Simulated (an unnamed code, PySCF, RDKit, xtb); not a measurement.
# Which structure has the formula SnGeCI+?, part 2 of 2

Task: start from the formula SnGeCI+ (charge +1), draw up candidate structures, narrow them down in stages, and characterise the one that lies lowest at 200 K.

xtb, the unnamed code and PySCF; isolated molecules.

## 13. Density, orbitals and dipole (PBE0/def2-TZVPD)

File input.yaml:

```yaml
crystal:
  periodic: [false, false, false]
  atoms:
    - {symbol: C, position_ang: [0.062769, -0.100446, 0.637833]}
    - {symbol: Ge, position_ang: [-1.340845, -1.334227, 0.662920]}
    - {symbol: I, position_ang: [-0.739833, 0.723295, -1.339659]}
    - {symbol: Sn, position_ang: [1.694820, 1.210460, 0.769026]}
basis:
  gaussian: {orbitals: def2-TZVPD}
total_charge: 1
hamiltonian: {xc: pbe0}
output: {forces: true, orbitals: {seedname: orbitals}}
```

Run with:

```sh
dft run input.yaml --threads 1 --pin off --max-ram 2610MiB --events-out events.jsonl --progress --plain --runs-dir runs
```

Output (excerpt; [...] marks lines left out):

```text
Warning: RAYON_NUM_THREADS=1 ignored (pool sized by the plan → 1); use --threads N
Functional definition: PBE0
  name "PBE0"
[...]
1547 factors; their error is unknown
[...]
mean field -71472.04096719 eV, -2626.5490600547 hartree, gradient 4.7e-5 eV, S^2 0.000000; 0 other end points of the search recorded, 0 dependent functions left out
[...]
reference -71472.04100067 eV, -2626.5490612854 hartree; 42, 42 occupied and 164, 164 virtual orbitals, 1547 factors
Total energy: -71472.04100067 eV, -2626.5490612854 hartree
Atom 0 at     0.062769    -0.100446     0.637833 Å, force    -0.009680     0.139965    -0.193459 eV/Å
Atom 1 at    -1.340845    -1.334227     0.662920 Å, force     0.454003     0.498502    -0.137615 eV/Å
Atom 2 at    -0.739833     0.723295    -1.339659 Å, force     0.198976    -0.206261     0.492870 eV/Å
Atom 3 at     1.694820     1.210460     0.769026 Å, force    -0.643299    -0.432206    -0.161796 eV/Å
Dipole moment:     0.401262    -0.073491     0.547771 e Å
```

Wall time 35 s (1 thread of Intel Xeon at 2.50GHz (Skylake/Cascade Lake), shared host); peak memory 0.7 GiB.

## 14. Frequencies after a tight-binding relaxation (GFN2-xTB)

File start.xyz:

```xyz
4
c757
C      0.062769    -0.100446     0.637833
Ge    -1.340845    -1.334227     0.662920
I     -0.739833     0.723295    -1.339659
Sn     1.694820     1.210460     0.769026
```

Run with:

```sh
xtb start.xyz --gfn 2 --ohess tight --chrg 1
```

Output (excerpt; [...] marks lines left out):

```text
* xtb version 6.7.1
[...]
          :  # basis functions                  34          :
[...]
          :  # electrons                        18          :
[...]
          :  Hamiltonian                  GFN2-xTB          :
[...]
          :  net charge                          1          :
          :  unpaired electrons                  0          :
[...]
   *** convergence criteria satisfied after 19 iterations ***
[...]
   *** GEOMETRY OPTIMIZATION CONVERGED AFTER 8 ITERATIONS ***
[...]
   *** convergence criteria satisfied after 3 iterations ***
[...]
         ::                     SUMMARY                     ::
         :::::::::::::::::::::::::::::::::::::::::::::::::::::
         :: total energy              -9.537217584733 Eh    ::
         :: gradient norm              0.000150184599 Eh/a0 ::
         :: HOMO-LUMO gap              2.113900046647 eV    ::
         ::.................................................::
         :: SCC energy                -9.555604893472 Eh    ::
         :: -> isotropic ES            0.053387818613 Eh    ::
         :: -> anisotropic ES         -0.005411337533 Eh    ::
         :: -> anisotropic XC         -0.006044427666 Eh    ::
         :: -> dispersion             -0.004878921792 Eh    ::
         :: repulsion energy           0.018387308739 Eh    ::
         :: add. restraining           0.000000000000 Eh    ::
         :: total charge               1.000000000000 e     ::
         :::::::::::::::::::::::::::::::::::::::::::::::::::::
[...]
         9        2.0000           -0.5524399             -15.0327 (HOMO)
        10                         -0.4747553             -12.9187 (LUMO)
[...]
     #   Z          covCN         q      C6AA      α(0)
     1   6 C        2.674    -0.190    32.960     9.394
     2  32 Ge       1.555     0.466   246.746    32.919
     3  53 I        2.406     0.148   361.311    32.813
     4  50 Sn       1.721     0.576   431.567    44.653
[...]
molecular dipole:
                 x           y           z       tot (Debye)
 q only:        0.323       0.508       0.525
   full:        1.772       0.807       1.773       6.692
molecular quadrupole (traceless):
[...]
          | TOTAL ENERGY               -9.537217584710 Eh   |
          | TOTAL ENTHALPY             -9.526439033977 Eh   |
          | TOTAL FREE ENERGY          -9.568089676400 Eh   |
          | GRADIENT NORM               0.000150286136 Eh/α |
[...]
```

## 15. Electronic excitations (TD-PBE0/def2-SVPD)

An in-house driver calls PySCF's response routines at TD-PBE0/def2-SVPD; it has no typed input.

Output:

```text
coarse grid: 28648 points
cycle   1  E = -2621.0896865335  dE = -4.997e+01  |g| = 4.220e+00  |ddm| = 1.436e+01
cycle   2  E = -2536.5837949544  dE =  8.451e+01  |g| = 1.105e+01  |ddm| = 2.276e+01
cycle   3  E = -2621.1801579716  dE = -8.460e+01  |g| = 3.171e+00  |ddm| = 1.919e+01
cycle   4  E = -2622.3987793453  dE = -1.219e+00  |g| = 2.562e+00  |ddm| = 9.006e+00
cycle   5  E = -2625.6814615533  dE = -3.283e+00  |g| = 1.320e+00  |ddm| = 5.189e+00
cycle   6  E = -2625.4293449193  dE =  2.521e-01  |g| = 1.339e+00  |ddm| = 2.780e+00
cycle   7  E = -2626.1972415630  dE = -7.679e-01  |g| = 3.158e-01  |ddm| = 1.896e+00
cycle   8  E = -2626.2212339798  dE = -2.399e-02  |g| = 1.626e-01  |ddm| = 6.310e-01
cycle   9  E = -2626.2298036327  dE = -8.570e-03  |g| = 2.522e-02  |ddm| = 2.064e-01
cycle  10  E = -2626.2301342063  dE = -3.306e-04  |g| = 1.181e-02  |ddm| = 6.688e-02
cycle  11  E = -2626.2301824977  dE = -4.829e-05  |g| = 3.901e-03  |ddm| = 1.955e-02
cycle  12  E = -2626.2301897137  dE = -7.216e-06  |g| = 1.417e-03  |ddm| = 6.932e-03
final grid: 52336 points
cycle  13  E = -2626.2301961427  dE =  1.229e-06  |g| = 2.223e-03  |ddm| = 8.007e-03
cycle  14  E = -2626.2301916074  dE =  4.535e-06  |g| = 4.025e-03  |ddm| = 1.183e-02
cycle  15  E = -2626.2301985289  dE = -6.922e-06  |g| = 2.643e-04  |ddm| = 7.239e-03
cycle  16  E = -2626.2301985476  dE = -1.869e-08  |g| = 1.233e-04  |ddm| = 4.042e-04
cycle  17  E = -2626.2301985527  dE = -5.065e-09  |g| = 3.257e-05  |ddm| = 1.580e-04
cycle  18  E = -2626.2301985533  dE = -6.048e-10  |g| = 8.893e-06  |ddm| = 1.065e-04
converged SCF energy = -2626.2301985533

Static polarisability (au): isotropic 114.242, principal 74.732 110.934 157.059

Singlet excitations
state   eV       nm        f      main configurations
  1   2.1637    573.0   0.00155   H->L+1 0.99
  2   2.3465    528.4   0.04347   H->L 0.97
  3   2.7203    455.8   0.00068   H->L+2 0.98
  4   3.0505    406.4   0.02427   H-1->L 0.99
  5   3.4000    364.7   0.00400   H-1->L+1 0.98
  6   3.5201    352.2   0.00001   H->L+3 0.98
  7   3.9862    311.0   0.00893   H-1->L+2 0.94
  8   4.1724    297.2   0.00571   H-2->L 0.99

Triplet excitations (Tamm-Dancoff, eV): 1.5475 1.8957 2.4533
```

The roots found:

| excited state | energy (eV) | strength |
| --- | --- | --- |
| 1 | 2.164 | 0.0015 |
| 2 | 2.346 | 0.0435 |
| 3 | 2.720 | 0.0007 |
| 4 | 3.050 | 0.0243 |
| 5 | 3.400 | 0.0040 |
| 6 | 3.520 | 0.0000 |
| 7 | 3.986 | 0.0089 |
| 8 | 4.172 | 0.0057 |

## 16. One electron fewer at the same geometry (PBE0/def2-TZVPD)

input.yaml: that of step 13 with these lines changed.

```diff
@@ -8,5 +8,9 @@
 basis:
-  gaussian: {orbitals: def2-TZVPD}
-total_charge: 1
-hamiltonian: {xc: pbe0}
-output: {forces: true, orbitals: {seedname: orbitals}}
+  gaussian:
+    orbitals: def2-TZVPD
+hamiltonian:
+  xc: pbe0
+total_charge: 2
+magnetization:
+  spin_polarized: true
+  initial_magnetization: 1
```

Run with:

```sh
dft run input.yaml --threads 1 --pin off --max-ram 2610MiB --events-out events.jsonl --progress --plain --runs-dir runs
```

Output:

```text
Warning: RAYON_NUM_THREADS=1 ignored (pool sized by the plan → 1); use --threads N
Functional definition: PBE0
  name "PBE0"
  parameter a = 0.25
  parameter kappa = 0.804
  parameter beta = 0.06672455060314922
  exchange = (1 - a)*pbe_x(kappa = kappa, mu = beta*pi^2/3) + a*exact_x
  correlation = pbe_c(beta = beta)
1547 factors; their error is unknown
mean field evaluation 1: about -71422.0404 eV, gradient 8.7e1 eV
mean field evaluation 2: about -71282.6514 eV, gradient 1.4e2 eV
mean field evaluation 4: about -71446.5366 eV, gradient 4.3e1 eV
mean field evaluation 8: about -71457.9046 eV, gradient 8.7e-1 eV
mean field evaluation 16: about -71459.0130 eV, gradient 2.9e-1 eV
mean field -71459.55743418 eV, -2626.0902986783 hartree, gradient 3.2e-5 eV, S^2 0.759697; 2 other end points of the search recorded, 0 dependent functions left out
reference -71459.55746692 eV, -2626.0902998816 hartree; 42, 41 occupied and 164, 165 virtual orbitals, 1547 factors
Total energy: -71459.55746692 eV, -2626.0902998816 hartree
```

Run time: 68 s. Hardware: 1 thread of Intel Xeon at 2.50GHz (Skylake/Cascade Lake), shared host; peak memory 0.83 GiB.

Difference from the parent: 12.48 eV.

## 17. One electron more at the same geometry (PBE0/def2-TZVPD)

File input.yaml:

```yaml
basis:
  gaussian: {orbitals: def2-TZVPD}
crystal:
  periodic: [false, false, false]
  atoms:
    - {symbol: C, position_ang: [0.062769, -0.100446, 0.637833]}
    - {symbol: Ge, position_ang: [-1.340845, -1.334227, 0.662920]}
    - {symbol: I, position_ang: [-0.739833, 0.723295, -1.339659]}
    - {symbol: Sn, position_ang: [1.694820, 1.210460, 0.769026]}
magnetization: {spin_polarized: true, initial_magnetization: 1}
hamiltonian: {xc: {name: PBE0}}
scf: {lower_state_search: "off"}
```

Run with:

```sh
dft run input.yaml --threads 1 --pin off --max-ram 2610MiB --events-out events.jsonl --progress --plain --runs-dir runs
```

Output (excerpt; [...] marks lines left out):

```text
Warning: RAYON_NUM_THREADS=1 ignored (pool sized by the plan → 1); use --threads N
Functional definition: PBE0
  name "PBE0"
[...]
1547 factors; their error is unknown
[...]
mean field -71478.17768217 eV, -2626.7745801709 hartree, gradient 2.3e-6 eV, S^2 0.806989; 0 other end points of the search recorded, 0 dependent functions left out
reference -71478.17771711 eV, -2626.7745814546 hartree; 43, 42 occupied and 163, 164 virtual orbitals, 1547 factors
Total energy: -71478.17771711 eV, -2626.7745814546 hartree
Checks for a lower state left out: stability, starts, cluster_reference, orbital_swaps, neighbouring_geometries, increment
```

Wall time 58 s (1 thread of Intel Xeon at 2.50GHz (Skylake/Cascade Lake), shared host); peak memory 0.86 GiB.

Parent less the species with the added electron: 6.14 eV.

## 18. The triplet at the same geometry (PBE0/def2-TZVPD)

File input.yaml:

```yaml
basis:
  gaussian:
    orbitals: def2-TZVPD
crystal:
  periodic: [false, false, false]
  atoms:
    - symbol: C
      position_ang: [0.062769, -0.100446, 0.637833]
    - symbol: Ge
      position_ang: [-1.340845, -1.334227, 0.662920]
    - symbol: I
      position_ang: [-0.739833, 0.723295, -1.339659]
    - symbol: Sn
      position_ang: [1.694820, 1.210460, 0.769026]
hamiltonian:
  xc: pbe0
total_charge: 1
magnetization:
  spin_polarized: true
  initial_magnetization: 2
```

Run with:

```sh
dft run input.yaml --threads 1 --pin off --max-ram 2610MiB --events-out events.jsonl --progress --plain --runs-dir runs
```

Output:

```text
Warning: RAYON_NUM_THREADS=1 ignored (pool sized by the plan → 1); use --threads N
Functional definition: PBE0
  name "PBE0"
  parameter a = 0.25
  parameter kappa = 0.804
  parameter beta = 0.06672455060314922
  exchange = (1 - a)*pbe_x(kappa = kappa, mu = beta*pi^2/3) + a*exact_x
  correlation = pbe_c(beta = beta)
1547 factors; their error is unknown
mean field evaluation 1: about -71439.1422 eV, gradient 7.5e1 eV
mean field evaluation 2: about -71312.0406 eV, gradient 1.4e2 eV
mean field evaluation 4: about -71445.6231 eV, gradient 5.7e1 eV
mean field evaluation 8: about -71469.3730 eV, gradient 4.0e0 eV
mean field evaluation 16: about -71469.8013 eV, gradient 1.0e0 eV
mean field evaluation 32: about -71470.2546 eV, gradient 3.2e0 eV
mean field -71470.52654157 eV, -2626.4934059399 hartree, gradient 1.3e-5 eV, S^2 2.008407; 7 other end points of the search recorded, 0 dependent functions left out
reference -71470.52657599 eV, -2626.4934072046 hartree; 43, 41 occupied and 163, 165 virtual orbitals, 1547 factors
Total energy: -71470.52657599 eV, -2626.4934072046 hartree
```

It took 2.2 min on 1 thread of Intel Xeon at 2.50GHz (Skylake/Cascade Lake), shared host; peak memory 0.89 GiB.

It lies 1.51 eV above the singlet.

## 19. Summary of results

This closing draws on all 2 parts.

```
                                                      quantity                                                                    value
                                        lowest structure found                                        [Ge]1[C]2[Sn][I]12 ‡, singlet, Cs
                                                 next finalist                    [Sn]=[C]=[Ge+][I], singlet, 12.4 kcal/mol higher in G
                     share at equilibrium, among the finalists                                                                  100.0 %
                                                        funnel  29 starts, 11 minima at GFN2-xTB, 7 screening runs, 3 relaxed, 2 ranked
harmonic wavenumbers, lowest and highest (PBE-D3(BJ)/def2-SVP)                                                          22 and 913 cm⁻¹
                           rotational constants, same geometry                                           0.04314, 0.02118, 0.01421 cm⁻¹
                                 HOMO energy (PBE0/def2-TZVPD)                                                                -10.82 eV
                                 LUMO energy (PBE0/def2-TZVPD)                                                                 -7.69 eV
                               HOMO–LUMO gap (PBE0/def2-TZVPD)                                                                  3.13 eV
                         lowest excitation (TD-PBE0/def2-SVPD)                                                      2.16 eV (f = 0.002)
                  strongest of the states computed, same level                                                      2.35 eV (f = 0.043)
           lowest triplet excitation, same level, Tamm-Dancoff                                                                  1.55 eV
                                    vertical ionisation energy                                                                 12.48 eV
                vertical recombination energy (electron added)                                                                  6.14 eV
                                 vertical triplet less singlet                                                                 +1.51 eV
```

The margin of 12.4 kcal/mol over the next finalist is beyond the usual error of the last level; it says nothing of structures that weren't ranked. GFN2-xTB, HF/STO-3G, r2SCAN-D4/def2-SVP, PBE-D3(BJ)/def2-SVP, HF/def2-SVP and MP2/def2-SVP already put its bonding pattern lowest among the structures in one piece. Spin-orbit coupling, which matters for elements this heavy, is left out. The search is not exhaustive (a finite list of starts, one conformer a finalist), so a lower isomer can't be ruled out.

‡ marks the bonded skeleton alone, with all bonds drawn single: no Lewis structure was assigned that passes a check against the bond lengths.
